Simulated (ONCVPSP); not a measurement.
**An ONCV potential for Zn, from input to tests**

Aim: build the potential from the settings below, then test how well it stands in for the atom: other configurations, scattering, ghost states and the plane-wave cutoff that it needs.

Program: ONCVPSP 4.0.1. Reference atom: PBE, scalar-relativistic, spherical and spin-unpolarised. All values are calculated.

## (1) The design

The settings as typed:

| Item | Value |
| --- | --- |
| element | zinc (Zn, Z = 30) |
| type | optimised norm-conserving Vanderbilt (ONCV) |
| frozen core | [Ar] |
| valence charge | 12 |
| reference configuration | 3d10 4s2 |
| partial waves | 4s: rc 2.15 bohr, ncon 3, nbas 7, qcut 3 1/bohr, 2 projectors, debl 1.1 Ha; p scattering state at 0.29 Ha: rc 2.05 bohr, ncon 4, nbas 7, qcut 3.6 1/bohr, 3 projectors, debl 0.5 Ha; 3d: rc 0.85 bohr, ncon 4, nbas 9, qcut 18.4 1/bohr, 2 projectors, debl 3.3 Ha |
| local potential | polynomial inside 0.60 bohr (lpopt 4, dvloc0 0 Ha) |
| core correction | not asked for |

The nodes and maxima of the atom's own shells, from an earlier all-electron run, set the scale for the radii.

All-electron outer shells of the reference configuration (PBE, scalar-relativistic, ld1.x):

```csv
shell,level (eV),outermost node (bohr),outermost maximum (bohr)
3p,-83.40,0.25,0.59
3d,-10.14,–,0.57
4s,-5.98,0.85,2.09
4p,-1.12,0.92,3.08
```

## (2) The generation run

Contents of Zn.dat:

```
# ATOM AND REFERENCE CONFIGURATION
# atsym  z   nc   nv     iexc    psfile
  Zn 30.00    5    2        4      upf
#
#   n    l    f
    1    0    2.00
    2    0    2.00
    2    1    6.00
    3    0    2.00
    3    1    6.00
    3    2   10.00
    4    0    2.00
#
# PSEUDOPOTENTIAL AND OPTIMIZATION
# lmax
    2
#
#   l,   rc,      ep,       ncon, nbas, qcut
    0    2.15    0.00    3    7    3.00
    1    2.05    0.29    4    7    3.60
    2    0.85    0.00    4    9   18.40
#
# LOCAL POTENTIAL
# lloc, lpopt,  rc(5),   dvloc0
    4    4    0.60    0.00
#
# VANDERBILT-KLEINMAN-BYLANDER PROJECTORs
# l, nproj, debl
    0    2    1.10
    1    3    0.50
    2    2    3.30
#
# MODEL CORE CHARGE
# icmod, fcfact, rcfact
    0    0.00    0.00
#
# LOG DERIVATIVE ANALYSIS
# epsh1, epsh2, depsh
   -2.00    5.00    0.02
#
# OUTPUT GRID
# rlmax, drl
    6.00    0.01
#
# TEST CONFIGURATIONS
# ncnf
    4
# nvcnf
#   n    l    f
    2
    3    2   10.00
    4    0    1.00
#
    2
    3    2   10.00
    4    0    0.00
#
    2
    3    2    9.00
    4    0    0.00
#
    3
    3    2   10.00
    4    0    1.00
    4    1    1.00
#
```

Started as:

```
$ oncvpsp.x < Zn.dat > Zn.out
```

Output in Zn.out (without the consistency checks and plot data):

```text
ONCVPSP  (Optimized Norm-Conservinng Vanderbilt PSeudopotential)
scalar-relativistic version 4.0.1

#   n    l    f        energy (Ha)
    1    0    2.00    -3.5006446E+02
    2    0    2.00    -4.2567923E+01
    2    1    6.00    -3.6897366E+01
    3    0    2.00    -4.7492011E+00
    3    1    6.00    -3.0649849E+00
    3    2   10.00    -3.7265387E-01
    4    0    2.00    -2.1971926E-01

Reference configufation results
  iterations    29
  all-electron total energy (Ha)   -1.79601874D+03

Begin loop to  construct optimized pseudo wave functions
and semi-local pseudopoentials for all angular momenta

   Wellstate for l =  0  n =  5
     eigenvalue =   0.8803
     asymptotic potential =   1.3803
     half-point radius =  3.7232

Calculating optimized projector #   1

 for l=   0

    Fraction of norm inside rc  0.369669
    Optimizing pswf for qcut=   3.00 a_B^-1,  ecut=   4.51 Ha
    Residual kinetic energy error=  1.02D-03 Ha

    Energy error per electron        Cutoff
         Ha          eV             Ha
         0.01000     0.27211        2.47
         0.00100     0.02721        4.57
         0.00010     0.00272       26.10
         0.00001     0.00027       44.79

Calculating optimized projector #   2

 for l=   0

    Fraction of norm inside rc  0.247374
    Optimizing pswf for qcut=   3.00 a_B^-1,  ecut=   4.51 Ha
    Residual kinetic energy error=  6.59D-03 Ha

    Energy error per electron        Cutoff
         Ha          eV             Ha
         0.01000     0.27211        4.21
         0.00100     0.02721        7.46
         0.00010     0.00272       19.80
         0.00001     0.00027       35.86

WARNING wellstate: moderately localized bound state found for n= 4 l=  1
WARNING scattering state with energy  0.05000000
WARNING will be used for the first projector

   Wellstate for l =  1  n =  4
     eigenvalue =   0.0500
     asymptotic potential =   0.5500
     half-point radius =  4.6341

   Wellstate for l =  1  n =  5
     eigenvalue =   0.5500
     asymptotic potential =   1.0500
     half-point radius =  5.6481

   Wellstate for l =  1  n =  6
     eigenvalue =   1.0500
     asymptotic potential =   1.5500
     half-point radius =  6.2858

Calculating optimized projector #   1

 for l=   1

    Fraction of norm inside rc  0.218819
    Optimizing pswf for qcut=   3.60 a_B^-1,  ecut=   6.48 Ha
    Residual kinetic energy error=  2.66D-04 Ha

    Energy error per electron        Cutoff
         Ha          eV             Ha
         0.01000     0.27211        1.33
         0.00100     0.02721        4.68
         0.00010     0.00272        8.63
         0.00001     0.00027       26.69

Calculating optimized projector #   2

 for l=   1

    Fraction of norm inside rc  0.173461
    Optimizing pswf for qcut=   3.60 a_B^-1,  ecut=   6.48 Ha
    Residual kinetic energy error=  6.38D-04 Ha

    Energy error per electron        Cutoff
         Ha          eV             Ha
         0.01000     0.27211        1.73
         0.00100     0.02721        5.57
         0.00010     0.00272       37.01
         0.00001     0.00027       47.38

Calculating optimized projector #   3

 for l=   1

    Fraction of norm inside rc  0.128738
    Optimizing pswf for qcut=   3.60 a_B^-1,  ecut=   6.48 Ha
    Residual kinetic energy error=  8.03D-04 Ha

    Energy error per electron        Cutoff
         Ha          eV             Ha
         0.01000     0.27211        2.50
         0.00100     0.02721        6.11
         0.00010     0.00272       38.98
         0.00001     0.00027       63.42

   Wellstate for l =  2  n =  5
     eigenvalue =   2.9273
     asymptotic potential =   3.4273
     half-point radius =  2.8206

Calculating optimized projector #   1

 for l=   2

    Fraction of norm inside rc  0.566878
    Optimizing pswf for qcut=  18.42 a_B^-1,  ecut= 169.65 Ha
    Residual kinetic energy error=  3.26D-06 Ha

    Energy error per electron        Cutoff
         Ha          eV             Ha
         0.01000     0.27211      109.20
         0.00100     0.02721      130.49
         0.00010     0.00272      147.01
         0.00001     0.00027      160.77

Calculating optimized projector #   2

 for l=   2

    Fraction of norm inside rc  0.052384
    Optimizing pswf for qcut=  18.42 a_B^-1,  ecut= 169.65 Ha
    Residual kinetic energy error=  1.61D-06 Ha

    Energy error per electron        Cutoff
         Ha          eV             Ha
         0.01000     0.27211       96.49
         0.00100     0.02721      123.12
         0.00010     0.00272      143.01
         0.00001     0.00027      158.34

Construct Vanderbilt / Kleinmman-Bylander projectors

B matrix Hermiticity error, ll=   0
   1   2    5.5409E-05

  Orthonormal projector coefficients  1.1224E+01  8.5140E-01

B matrix Hermiticity error, ll=   1
   1   2    1.5116E-05
   1   3   -2.9808E-05
   2   3    1.5076E-05

  Orthonormal projector coefficients -3.1467E+01  6.7017E+00  8.9056E-01

B matrix Hermiticity error, ll=   2
   1   2   -4.3386E-04

  Orthonormal projector coefficients -1.7899E+01 -3.5668E+00

Pseudoatom total energy  -62.443727

Diagnostic tests using Vanderbilt-Kleinman-Bylander pseudopotentials
  1 or more projectors used as specified by nproj input data

   l    rcore       rmatch      e in        delta e   norm test  slope test

   0   2.1610997   2.2267154  -0.2197193   0.0000380   1.0000684   1.0013644
   0   2.1610997   2.2267154   0.8802807   0.0000275   1.0001675   1.0001675

   1   2.0601126   2.1226621   0.0500000   0.0000014   1.0000618   1.0000618
   1   2.0601126   2.1226621   0.5500000   0.0000028   1.0000844   1.0000844
   1   2.0601126   2.1226621   1.0500000  -0.0000005   1.0001433   1.0001433

   2   0.8550427   0.8810036  -0.3726539  -0.0000057   1.0001641   1.0001565
   2   0.8550427   0.8810036   2.9273461  -0.0000437   1.0005090   1.0005090

 Testing for bound ghosts
   n   l    E NL Schr. Eq   E Basis Diag.   E Cutoff

       0                       -7.497337     39.98  WARNING - GHOST(-)
   1   0       -0.219681       -0.214851     39.98

       1                       -2.517329     70.73  WARNING - GHOST(-)
   2   1       -0.040995        0.001118     70.73

   3   2       -0.372660       -0.338992    605.60

 Testing for highly-localized positive-energy ghosts
       l    <radius>/rc     E Basis Diag.   E Cutoff

       1        0.310670        1.223527     70.73  WARNING - GHOST(+)

Test configuration 0

   n   l     f        eae           eps        diff
   1   0  2.0000 -350.06445616
   2   0  2.0000  -42.56792348
   2   1  6.0000  -36.89736575
   3   0  2.0000   -4.74920109
   3   1  6.0000   -3.06498485
   3   2 10.0000   -0.37265387   -0.37265959   -5.71D-06
   4   0  2.0000   -0.21971926   -0.21968123    3.80D-05

    Total energies and differences
      AE_ref= -1.79601874D+03  AE_tst= -1.79601874D+03  dif=  0.00D+00
      PS_ref= -6.24437272D+01  PS_tst= -6.24437272D+01  dif=  5.68D-14
      PSP excitation error= -5.68D-14

Test configuration 1

   n   l     f        eae           eps        diff
   1   0  2.0000 -350.42135238
   2   0  2.0000  -42.91734076
   2   1  6.0000  -37.24740084
   3   0  2.0000   -5.10449800
   3   1  6.0000   -3.42081080
   3   2 10.0000   -0.72618666   -0.72537996    8.07D-04
   4   0  1.0000   -0.51441851   -0.51426477    1.54D-04

    Total energies and differences
      AE_ref= -1.79601874D+03  AE_tst= -1.79565534D+03  dif=  3.63D-01
      PS_ref= -6.24437272D+01  PS_tst= -6.20803466D+01  dif=  3.63D-01
      PSP excitation error=  2.05D-05

Test configuration 2

   n   l     f        eae           eps        diff
   1   0  2.0000 -350.83756540
   2   0  2.0000  -43.32207430
   2   1  6.0000  -37.65307431
   3   0  2.0000   -5.51656336
   3   1  6.0000   -3.83325218
   3   2 10.0000   -1.13393886   -1.13166950    2.27D-03

    Total energies and differences
      AE_ref= -1.79601874D+03  AE_tst= -1.79497759D+03  dif=  1.04D+00
      PS_ref= -6.24437272D+01  PS_tst= -6.14031023D+01  dif=  1.04D+00
      PSP excitation error=  5.29D-04

Test configuration 3

   n   l     f        eae           eps        diff
   1   0  2.0000 -351.62881192
   2   0  2.0000  -44.13272502
   2   1  6.0000  -38.46184034
   3   0  2.0000   -6.28704514
   3   1  6.0000   -4.59603184
   3   2  9.0000   -1.86385530   -1.87009489   -6.24D-03

    Total energies and differences
      AE_ref= -1.79601874D+03  AE_tst= -1.79348800D+03  dif=  2.53D+00
      PS_ref= -6.24437272D+01  PS_tst= -5.99123337D+01  dif=  2.53D+00
      PSP excitation error= -6.52D-04

Test configuration 4

   n   l     f        eae           eps        diff
   1   0  2.0000 -350.14717402
   2   0  2.0000  -42.64629352
   2   1  6.0000  -36.97601048
   3   0  2.0000   -4.83172740
   3   1  6.0000   -3.14775197
   3   2 10.0000   -0.45364362   -0.45441133   -7.68D-04
   4   0  1.0000   -0.27200652   -0.27208905   -8.25D-05
   4   1  1.0000   -0.07720344   -0.07715076    5.27D-05

    Total energies and differences
      AE_ref= -1.79601874D+03  AE_tst= -1.79583182D+03  dif=  1.87D-01
      PS_ref= -6.24437272D+01  PS_tst= -6.22567386D+01  dif=  1.87D-01
      PSP excitation error= -5.98D-05
```

It took 7.2 s on 1 thread of Intel Xeon Platinum 8375C at 2.90GHz, shared host.

The projector energies used in the p channel were 0.050, 0.550, 1.050 Ha; the program set a typed value aside.

All-electron and pseudo partial waves u(r) = r·R(r), from the program's wave files:

| r (bohr) | 3d AE | 3d PS | 4s AE | 4s PS |
| --- | --- | --- | --- | --- |
| 0.108 | 0.1444 | 0.0544 | 0.1235 | 0.0250 |
| 0.215 | 0.4951 | 0.3306 | 0.1068 | 0.0502 |
| 0.322 | 0.7965 | 0.7356 | -0.1047 | 0.0767 |
| 0.430 | 0.9719 | 1.0193 | -0.2488 | 0.1056 |
| 0.538 | 1.0336 | 1.0871 | -0.2738 | 0.1376 |
| 0.645 | 1.0214 | 1.0394 | -0.2132 | 0.1732 |
| 0.752 | 0.9688 | 0.9700 | -0.1073 | 0.2127 |
| 0.860 | 0.8971 | 0.8969 | 0.0160 | 0.2560 |
| 0.968 | 0.8193 | 0.8192 | 0.1384 | 0.3018 |
| 1.075 | 0.7431 | 0.7430 | 0.2497 | 0.3480 |
| 1.182 | 0.6709 | 0.6708 | 0.3468 | 0.3941 |
| 1.290 | 0.6037 | 0.6037 | 0.4294 | 0.4395 |
| 1.398 | 0.5426 | 0.5425 | 0.4968 | 0.4835 |
| 1.505 | 0.4880 | 0.4880 | 0.5498 | 0.5253 |
| 1.612 | 0.4390 | 0.4389 | 0.5905 | 0.5644 |
| 1.720 | 0.3946 | 0.3946 | 0.6206 | 0.5997 |
| 1.828 | 0.3550 | 0.3549 | 0.6411 | 0.6284 |
| 1.935 | 0.3199 | 0.3198 | 0.6535 | 0.6482 |
| 2.042 | 0.2884 | 0.2884 | 0.6590 | 0.6580 |
| 2.150 | 0.2600 | 0.2599 | 0.6588 | 0.6588 |
| 2.258 | 0.2345 | 0.2345 | 0.6537 | 0.6537 |
| 2.365 | 0.2118 | 0.2118 | 0.6447 | 0.6447 |
| 2.472 | 0.1914 | 0.1914 | 0.6325 | 0.6325 |
| 2.580 | 0.1729 | 0.1729 | 0.6175 | 0.6175 |
| 2.688 | 0.1563 | 0.1563 | 0.6004 | 0.6004 |
| 2.795 | 0.1414 | 0.1414 | 0.5819 | 0.5819 |

## (3) Transferability, from the output's test configurations

Excitation and ionisation energies from 3d10 4s2, with the error of the potential.

```tsv
valence configuration	charge	ΔE all-electron (eV)	error AE − PS (meV)
3d10 4s1	+1	9.889	+0.6
3d10 4s0	+2	28.331	+14
3d9 4s0	+3	68.865	-18
3d10 4s1 4p1	0	5.087	-1.6
```

## (4) Does it scatter like the atom?

Taken from the files of the generation run. The phase is arctan(r·R′/R) of the radial function R, unwrapped, with energies in Ha. A pole is an energy at which the radial function vanishes at the test radius. The pseudo phase is shifted by a multiple of π to meet the all-electron one at the reference energy. Levels narrower than the energy grid can be missing from the poles. The last column is the largest difference on the grid between −0.5 and +0.5 Ha.

| channel | radius (bohr) | reference (Ha) | poles AE | poles PS | window around the reference with phases within 0.05 rad (Ha) | largest difference near zero (rad) |
| --- | --- | --- | --- | --- | --- | --- |
| s | 2.19 | -0.22 | 1.13 | 1.13 | below 2.8 | 0.000 |
| p | 2.08 | 0.05 | 2.11 | 1.14, 2.11 | below 1.1 | 0.000 |
| d | 0.87 | -0.37 | 3.01 | 3.01 | the whole range | 0.000 |

Phases (rad) along the scan:

| E (Ha) | s AE | s PS | d AE | d PS |
| --- | --- | --- | --- | --- |
| -1.98 | 1.203 | 1.203 | -0.228 | -0.228 |
| -1.62 | 1.124 | 1.124 | -0.454 | -0.454 |
| -1.26 | 0.983 | 0.983 | -0.659 | -0.659 |
| -0.90 | 0.674 | 0.674 | -0.835 | -0.835 |
| -0.54 | -0.085 | -0.085 | -0.979 | -0.979 |
| -0.18 | -0.912 | -0.912 | -1.095 | -1.095 |
| 0.18 | -1.265 | -1.265 | -1.189 | -1.189 |
| 0.54 | -1.427 | -1.427 | -1.266 | -1.266 |
| 0.90 | -1.523 | -1.523 | -1.331 | -1.331 |
| 1.26 | -1.594 | -1.594 | -1.385 | -1.385 |
| 1.62 | -1.657 | -1.657 | -1.432 | -1.432 |
| 1.98 | -1.725 | -1.727 | -1.474 | -1.474 |
| 2.34 | -1.815 | -1.822 | -1.510 | -1.510 |
| 2.70 | -1.967 | -1.995 | -1.544 | -1.544 |
| 3.06 | -2.323 | -2.483 | -1.575 | -1.575 |
| 3.42 | -3.287 | -3.727 | -1.603 | -1.603 |
| 3.78 | -4.082 | -4.306 | -1.631 | -1.631 |
| 4.14 | -4.357 | -4.500 | -1.657 | -1.657 |
| 4.50 | -4.479 | -4.601 | -1.683 | -1.683 |
| 4.86 | -4.549 | -4.675 | -1.709 | -1.709 |

## (5) Plane-wave cutoff and ghosts

From the same output: the cutoffs (Ha) at which the residual kinetic energy of the hardest occupied pseudo-wave falls to 1 and 0.1 mHa per electron are 130 Ha and 147 Ha.

The program's own ghost test: GHOST(-) flagged for s at -204.0 eV, p at -68.5 eV; GHOST(+) flagged for p at 33.3 eV.

Cutoff (Ha) at which the first wave of each channel reaches a given error (Ha per electron):

| error | s | p | d |
| --- | --- | --- | --- |
| 1.0e-02 | 2.5 | 1.3 | 109.2 |
| 3.2e-03 | 3.6 | 1.8 | 121.2 |
| 1.0e-03 | 4.6 | 4.7 | 130.5 |
| 3.2e-04 | 11.0 | 6.3 | 139.3 |
| 1.0e-04 | 26.1 | 8.6 | 147.0 |
| 3.2e-05 | 31.4 | 16.5 | 154.0 |
| 1.0e-05 | 44.8 | 26.7 | 160.8 |

## (6) What came out

| quantity | value |
| --- | --- |
| cutoffs for 1 and 0.1 mHa per electron, occupied waves | 130 Ha and 147 Ha |
| bound ghosts | s at -204.01 eV, p at -68.50 eV |
| GHOST(+) flags | p at 33 eV |
| largest test error (AE − PS) | -18 meV, for 3d9 4s0 |
| largest phase difference near zero energy, channels read | 0.000 rad |
| projector energies reset by the program | p: 0.050, 0.550, 1.050 Ha |

It has a bound ghost (s, p), a state that the atom doesn't have, and that rules the file out. The worst unpolarised test, 3d9 4s0, is off by 18 meV on 68.9 eV; by total energies transferability rates as good. Atomic tests can pass in spite of a ghost, since they solve only for the levels asked. It counts as very hard, with 130 Ha needed at the looser tolerance. At the looser tolerance the 3d wave is the slowest; 4s needs 5 Ha. Near zero energy the phases of the channels with partial waves agree within 0.001 rad. The program also flags highly localised states, GHOST(+) (p).
